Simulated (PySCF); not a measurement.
**n,2,2-trimethylpropan-1-amine (C6H15N): a tour of settings**

Which settings matter for n,2,2-trimethylpropan-1-amine (C6H15N) (`CNCC(C)(C)C`)?

Programs: PySCF 2.14.0, with density-fitted response routines of our own. Each step states its level of theory. These are calculated values for one molecule in the gas phase, unless marked as measured. Atoms count from 0, in the outputs and in this text.

## (1) The starting structure

22 atoms, charge 0, multiplicity 1; geometry from: GFN2-xTB.

Bonds of the start (Å): C0–N1 1.45, N1–C2 1.45, C2–C3 1.54, C3–C4 1.53, C3–C5 1.53, C3–C6 1.53, C0–H7 1.10, C0–H8 1.09, C0–H9 1.09, N1–H10 1.02, C2–H11 1.11, C2–H12 1.09, C4–H13 1.09, C4–H14 1.09, C4–H15 1.09, C5–H16 1.09, C5–H17 1.09, C5–H18 1.09, C6–H19 1.09, C6–H20 1.09, C6–H21 1.09.

## (2) Ultraviolet spectrum: PBE0/def2-SVPD

What the job is given:

```
{"job": {"kind": "uv", "xc": "PBE0", "basis": "def2-SVPD", "nstates": 12, "ntriplets": 2, "tda": true, "scf": {"level_shift": 0.3}}, "charge": 0, "multiplicity": 1}
C      2.934277    -0.109927     0.028969
N      1.557600    -0.552782    -0.002457
C      0.611910     0.545292     0.068169
C     -0.847267     0.078048    -0.068940
C     -1.749342     1.315133    -0.096202
C     -1.007404    -0.708167    -1.370265
C     -1.247367    -0.804805     1.116554
H      3.184698     0.488999     0.919403
H      3.126815     0.499674    -0.854827
H      3.588176    -0.979985    -0.000850
H      1.394156    -1.189298     0.772022
H      0.719545     1.127886     1.002570
H      0.843775     1.218695    -0.763492
H     -1.650474     1.885032     0.825577
H     -1.487233     1.963684    -0.929274
H     -2.790972     1.022362    -0.205985
H     -0.804042    -0.070842    -2.227070
H     -0.306171    -1.537303    -1.389629
H     -2.019549    -1.095795    -1.459199
H     -2.310578    -1.030880     1.072113
H     -1.046547    -0.298926     2.059172
H     -0.704415    -1.746708     1.102007
```

Method: TDA PBE0/def2-SVPD, vertical, gas phase, core orbitals frozen in the response.

The run is started by

```bash
$ OMP_NUM_THREADS=1 python probes_run.py task.json out
```

This one command runs all jobs of the session in turn.

What it wrote:

```text
final grid: 158824 points
cycle   1  E = -291.8345818249  dE =  4.272e-01  |g| = 3.403e-01  |ddm| = 1.017e+01
cycle   2  E = -291.8625529176  dE = -2.797e-02  |g| = 1.828e-01  |ddm| = 1.554e+00
cycle   3  E = -291.8697239021  dE = -7.171e-03  |g| = 2.838e-02  |ddm| = 5.322e-01
cycle   4  E = -291.8699889909  dE = -2.651e-04  |g| = 1.153e-02  |ddm| = 1.913e-01
cycle   5  E = -291.8700371899  dE = -4.820e-05  |g| = 2.934e-03  |ddm| = 6.869e-02
cycle   6  E = -291.8700432541  dE = -6.064e-06  |g| = 1.253e-03  |ddm| = 4.636e-02
cycle   7  E = -291.8700445830  dE = -1.329e-06  |g| = 5.416e-04  |ddm| = 2.353e-02
cycle   8  E = -291.8700448908  dE = -3.079e-07  |g| = 2.654e-04  |ddm| = 1.191e-02
cycle   9  E = -291.8700449701  dE = -7.928e-08  |g| = 1.271e-04  |ddm| = 6.740e-03
cycle  10  E = -291.8700449910  dE = -2.085e-08  |g| = 6.476e-05  |ddm| = 3.425e-03
cycle  11  E = -291.8700449968  dE = -5.870e-09  |g| = 3.403e-05  |ddm| = 1.789e-03
cycle  12  E = -291.8700449984  dE = -1.598e-09  |g| = 1.786e-05  |ddm| = 9.437e-04
cycle  13  E = -291.8700449989  dE = -4.591e-10  |g| = 9.873e-06  |ddm| = 5.007e-04
level shift removed, Fock matrix diagonalised once more
converged SCF energy = -291.8700449989

Static polarisability (au): isotropic 84.136, principal 78.563 80.289 93.556

Singlet excitations
state   eV       nm        f      main configurations
  1   5.8638    211.4   0.00524   H->L 0.88, H->L+1 0.10
  2   6.5794    188.4   0.00902   H->L+1 0.77, H->L 0.10, H->L+2 0.09
  3   6.6823    185.5   0.02213   H->L+2 0.85, H->L+1 0.11
  4   7.1430    173.6   0.05085   H->L+3 0.93
  5   7.4335    166.8   0.00668   H->L+4 0.87
  6   7.7421    160.1   0.01671   H->L+5 0.81
  7   7.8744    157.5   0.01267   H->L+6 0.90
  8   8.0747    153.5   0.00597   H->L+7 0.88
  9   8.2213    150.8   0.00756   H->L+8 0.90
 10   8.4285    147.1   0.03997   H->L+9 0.83
 11   8.4423    146.9   0.09818   H-1->L 0.91
 12   8.5775    144.5   0.07077   H-2->L 0.96

Triplet excitations (Tamm-Dancoff, eV): 5.6517 6.4609
```

Run time: 59 s. Hardware: 1 thread of Arm Neoverse V2, shared host; peak memory 1 GiB.

Frontier orbitals and where they lie:

```csv
orbital,eV,atoms
HOMO−3,-9.04,"C3 23 %, C5 23 %, C4 17 %"
HOMO−2,-9.00,"C6 24 %, C3 22 %, C5 10 %"
HOMO−1,-8.86,"C2 22 %, C3 22 %, C4 9 %"
HOMO,-6.39,"N1 58 %, C0 10 %, C2 9 %"
LUMO,0.64,"C6 12 %, C0 10 %, C2 8 %"
LUMO+1,1.21,"C0 22 %, C4 12 %, H9 9 %"
LUMO+2,1.44,"C6 11 %, H10 11 %, H12 10 %"
```

With each of the 12 states as a Gaussian band of 0.4 eV half-width at 1/e, the curve within the window shown has maxima at 175 nm (ε 2,600), 147 nm (ε 8,600) L/(mol cm). Beyond the last state computed it falls off for lack of states. The curve at chosen wavelengths:

nm, ε (L/mol/cm) and a bar:
```
      140       3335 ############
      144       7420 ###########################
      148       8387 ##############################
      151       6508 #######################
      155       3638 #############
      159       2223 ########
      163       1870 #######
      167       2065 #######
      170       2360 ########
      174       2599 #########
      178       2487 #########
      182       2165 ########
      186       1784 ######
      189       1475 #####
      193       1051 ####
      197        683 ##
      201        438 #
      205        314 #
      208        272 #
      212        239 #
      216        204 #
      220        160 
      224        112 
      227         81 
      231         48 
      235         26
```

Ground-state properties from the same run:

```csv
property,computed
dipole moment (D),0.90
polarisability (Å³),12.47
HOMO–LUMO gap (eV),7.04
−ε(HOMO) (eV),6.39
```

## (3) NMR shieldings: PBE0/cc-pVDZ

The job, as its differences from that of step 2:

```diff
@@ -1,2 +1,2 @@
-{"job": {"kind": "uv", "xc": "PBE0", "basis": "def2-SVPD", "nstates": 12, "ntriplets": 2, "tda": true, "scf": {"level_shift": 0.3}}, "charge": 0, "multiplicity": 1}
+{"job": {"kind": "nmr", "xc": "PBE0", "basis": "cc-pVDZ", "pop": true, "scf": {"guess": "random", "max_cycle": 73}}, "charge": 0, "multiplicity": 1}
 C      2.934277    -0.109927     0.028969
```

Method: GIAO PBE0/cc-pVDZ NMR shielding, non-relativistic, gas phase.

What it wrote:

```text
start from random orthonormal orbitals
final grid: 158824 points
cycle   1  E = -238.4989801403  dE = -1.919e+02  |g| = 1.020e+01  |ddm| = 2.764e+02
cycle   2  E = -171.7198788916  dE =  6.678e+01  |g| = 1.223e+01  |ddm| = 1.070e+02
cycle   3  E = -247.5574510784  dE = -7.584e+01  |g| = 7.116e+00  |ddm| = 1.011e+02
cycle   4  E = -170.2392445331  dE =  7.732e+01  |g| = 1.472e+01  |ddm| = 3.985e+01
cycle   5  E = -253.1558841262  dE = -8.292e+01  |g| = 9.558e+00  |ddm| = 2.673e+01
cycle   6  E = -285.4323488984  dE = -3.228e+01  |g| = 4.498e+00  |ddm| = 1.402e+01
cycle   7  E = -291.8284801228  dE = -6.396e+00  |g| = 8.809e-01  |ddm| = 7.275e+00
cycle   8  E = -291.9294331692  dE = -1.010e-01  |g| = 7.595e-01  |ddm| = 2.233e+00
cycle   9  E = -292.0600645684  dE = -1.306e-01  |g| = 1.792e-01  |ddm| = 1.084e+00
cycle  10  E = -292.0684213779  dE = -8.357e-03  |g| = 9.206e-02  |ddm| = 3.742e-01
cycle  11  E = -292.0704233346  dE = -2.002e-03  |g| = 1.989e-02  |ddm| = 1.811e-01
cycle  12  E = -292.0705143330  dE = -9.100e-05  |g| = 7.277e-03  |ddm| = 4.616e-02
cycle  13  E = -292.0705274897  dE = -1.316e-05  |g| = 1.131e-03  |ddm| = 1.348e-02
cycle  14  E = -292.0705278102  dE = -3.205e-07  |g| = 3.061e-04  |ddm| = 2.342e-03
cycle  15  E = -292.0705278342  dE = -2.408e-08  |g| = 5.321e-05  |ddm| = 6.126e-04
cycle  16  E = -292.0705278349  dE = -6.303e-10  |g| = 1.891e-05  |ddm| = 1.211e-04
converged SCF energy = -292.0705278349

GIAO shielding tensors (ppm)
atom      isotropic    diamagn.    paramagn.     s11        s22        s33       span
  0 C      160.089     243.592     -83.504    137.376    146.222    196.667     59.290
  1 N      232.272     313.495     -81.223    207.342    224.242    265.231     57.889
  2 C      131.884     249.472    -117.588    108.933    126.266    160.453     51.521
  3 C      163.504     244.200     -80.696    159.070    162.056    169.385     10.316
  4 C      167.517     246.781     -79.264    149.134    155.373    198.045     48.911
  5 C      170.933     247.043     -76.110    153.841    162.483    196.475     42.634
  6 C      171.278     247.887     -76.609    152.477    163.310    198.046     45.568
  7 H       29.202      29.121       0.081     24.867     26.811     35.928     11.061
  8 H       29.465      29.680      -0.215     25.295     27.493     35.608     10.313
  9 H       28.963      28.074       0.889     24.464     26.618     35.806     11.342
 10 H       32.035      35.479      -3.444     21.587     35.244     39.275     17.688
 11 H       29.187      34.671      -5.483     25.598     29.475     32.489      6.891
 12 H       29.594      34.968      -5.374     25.707     30.769     32.306      6.598
 13 H       30.805      31.526      -0.721     27.356     28.308     36.751      9.396
 14 H       30.956      31.536      -0.580     27.269     28.468     37.131      9.862
 15 H       30.819      30.510       0.309     27.357     28.302     36.798      9.441
 16 H       31.146      31.978      -0.832     27.817     28.102     37.520      9.703
 17 H       29.811      32.316      -2.505     24.876     29.888     34.669      9.793
 18 H       31.126      31.135      -0.009     27.527     28.972     36.879      9.352
 19 H       30.911      31.189      -0.278     27.327     28.633     36.773      9.447
 20 H       31.105      32.529      -1.423     27.606     28.267     37.444      9.837
 21 H       30.766      33.180      -2.414     26.619     29.629     36.051      9.432
```

It took 35 s on 1 thread of Arm Neoverse V2, shared host; peak memory 1 GiB.

Despite a poor start guess, the SCF converged in 16 cycles.

The references, computed at this level on geometries of the same kind, shield at (ppm): 1H TMS 31.75, 13C TMS 199.1, 15N NH3 275.3. Their shielding less the atom's gives the shift. The references are single molecules in the gas phase, so shifts against H2O, NH3, PH3, H3PO4 or CFCl3 are not on the usual liquid scales and can be off by tens of ppm. Atoms listed in one row are averaged.

```csv
atoms,environment,σ (ppm),δ (ppm)
C2,sp3 CH2 bonded to N,131.9,67.2
C0,methyl carbon bonded to N,160.1,39.0
C3,quaternary sp3 carbon,163.5,35.6
"C4, C5, C6",methyl carbon,169.9,29.2
"H7, H8, H9",hydrogen on a methyl carbon bonded to N,29.21,2.54
"H11, H12",hydrogen on an sp3 CH2 bonded to N,29.39,2.36
"H13, H14, H15, H16, H17 and 4 more",hydrogen on a methyl carbon,30.83,0.92
H10,hydrogen on an amine nitrogen,32.04,-0.29
N1,amine nitrogen,232.3,43.0
```

The run also stored atomic charges by several schemes (e):

```csv
atoms,Mulliken,IAO,Hirshfeld,ESP fit
C0,0.01,-0.30,-0.07,-0.30
N1,-0.26,-0.40,-0.14,-0.47
C2,0.12,-0.14,-0.02,-0.03
C3,-0.44,0.07,0.03,0.50
"C4, C5, C6",0.03,-0.42,-0.12,-0.41
```

Mayer bond orders: C0–N1 1.08, N1–C2 1.05, C2–C3 1.02, C3–C4 1.05, C3–C5 1.04, C3–C6 1.05.

## (4) Shielding tensors: PW91/6-311G**

The job, as its differences from that of step 3:

```diff
@@ -1,2 +1,2 @@
-{"job": {"kind": "nmr", "xc": "PBE0", "basis": "cc-pVDZ", "pop": true, "scf": {"guess": "random", "max_cycle": 73}}, "charge": 0, "multiplicity": 1}
+{"job": {"kind": "nmr", "xc": "PW91", "basis": "6-311G**", "pop": false}, "charge": 0, "multiplicity": 1}
 C      2.934277    -0.109927     0.028969
```

Level: GIAO PW91/6-311G** NMR shielding, non-relativistic, gas phase.

What it wrote:

```text
coarse grid: 16880 points
cycle   1  E = -292.2066424052  dE =  3.277e-01  |g| = 7.536e-01  |ddm| = 3.346e+00
cycle   2  E = -291.9528502329  dE =  2.538e-01  |g| = 1.230e+00  |ddm| = 2.027e+00
cycle   3  E = -292.3585365943  dE = -4.057e-01  |g| = 1.277e-01  |ddm| = 1.450e+00
cycle   4  E = -292.3613797288  dE = -2.843e-03  |g| = 6.398e-02  |ddm| = 1.600e-01
cycle   5  E = -292.3622174675  dE = -8.377e-04  |g| = 9.995e-03  |ddm| = 5.415e-02
cycle   6  E = -292.3622339789  dE = -1.651e-05  |g| = 5.055e-03  |ddm| = 1.331e-02
cycle   7  E = -292.3622395279  dE = -5.549e-06  |g| = 7.729e-04  |ddm| = 4.859e-03
final grid: 158824 points
cycle   8  E = -292.3518330593  dE = -9.733e-05  |g| = 1.466e-02  |ddm| = 7.320e-02
cycle   9  E = -292.3517519922  dE =  8.107e-05  |g| = 2.286e-02  |ddm| = 3.162e-02
cycle  10  E = -292.3518866063  dE = -1.346e-04  |g| = 1.787e-03  |ddm| = 2.119e-02
cycle  11  E = -292.3518872630  dE = -6.567e-07  |g| = 6.328e-04  |ddm| = 2.159e-03
cycle  12  E = -292.3518873453  dE = -8.232e-08  |g| = 7.438e-05  |ddm| = 4.970e-04
cycle  13  E = -292.3518873457  dE = -4.248e-10  |g| = 5.926e-05  |ddm| = 1.127e-04
cycle  14  E = -292.3518873465  dE = -7.816e-10  |g| = 4.861e-06  |ddm| = 5.531e-05
converged SCF energy = -292.3518873465

GIAO shielding tensors (ppm)
atom      isotropic    diamagn.    paramagn.     s11        s22        s33       span
  0 C      144.401     242.809     -98.408    117.437    130.008    185.758     68.321
  1 N      213.025     314.766    -101.741    187.082    199.527    252.466     65.384
  2 C      113.745     247.257    -133.512     89.481    108.112    143.642     54.161
  3 C      147.647     242.533     -94.886    143.120    146.859    152.962      9.842
  4 C      153.556     246.027     -92.471    132.498    139.421    188.750     56.252
  5 C      156.887     246.285     -89.397    137.607    146.781    186.274     48.667
  6 C      157.602     247.252     -89.650    136.298    148.397    188.110     51.812
  7 H       29.267      28.665       0.602     25.057     26.848     35.897     10.839
  8 H       29.633      29.272       0.361     25.566     27.777     35.556      9.990
  9 H       28.991      28.345       0.646     24.583     26.768     35.621     11.039
 10 H       32.016      34.140      -2.124     21.887     35.623     38.538     16.651
 11 H       29.242      33.233      -3.991     26.066     29.466     32.194      6.127
 12 H       29.746      33.739      -3.993     26.176     31.058     32.004      5.829
 13 H       31.043      31.107      -0.064     27.803     28.608     36.718      8.915
 14 H       31.230      31.109       0.121     27.722     28.825     37.143      9.421
 15 H       31.047      31.173      -0.126     27.772     28.592     36.778      9.006
 16 H       31.423      31.503      -0.080     28.263     28.483     37.523      9.260
 17 H       29.962      31.141      -1.179     25.123     30.242     34.520      9.398
 18 H       31.386      31.709      -0.323     27.991     29.390     36.777      8.786
 19 H       31.171      31.797      -0.626     27.813     28.978     36.723      8.911
 20 H       31.377      31.869      -0.492     28.033     28.628     37.470      9.437
 21 H       30.987      32.223      -1.236     26.980     29.914     36.068      9.088
```

Wall time 44 s (1 thread of Arm Neoverse V2, shared host); peak memory 0.86 GiB.

In short: δ C2 71.8, C0 41.2, C3 37.9, C4 29.6, H7 2.75, H11 2.55 ppm (means over like atoms).

(Part 1 of 2 ends here.)
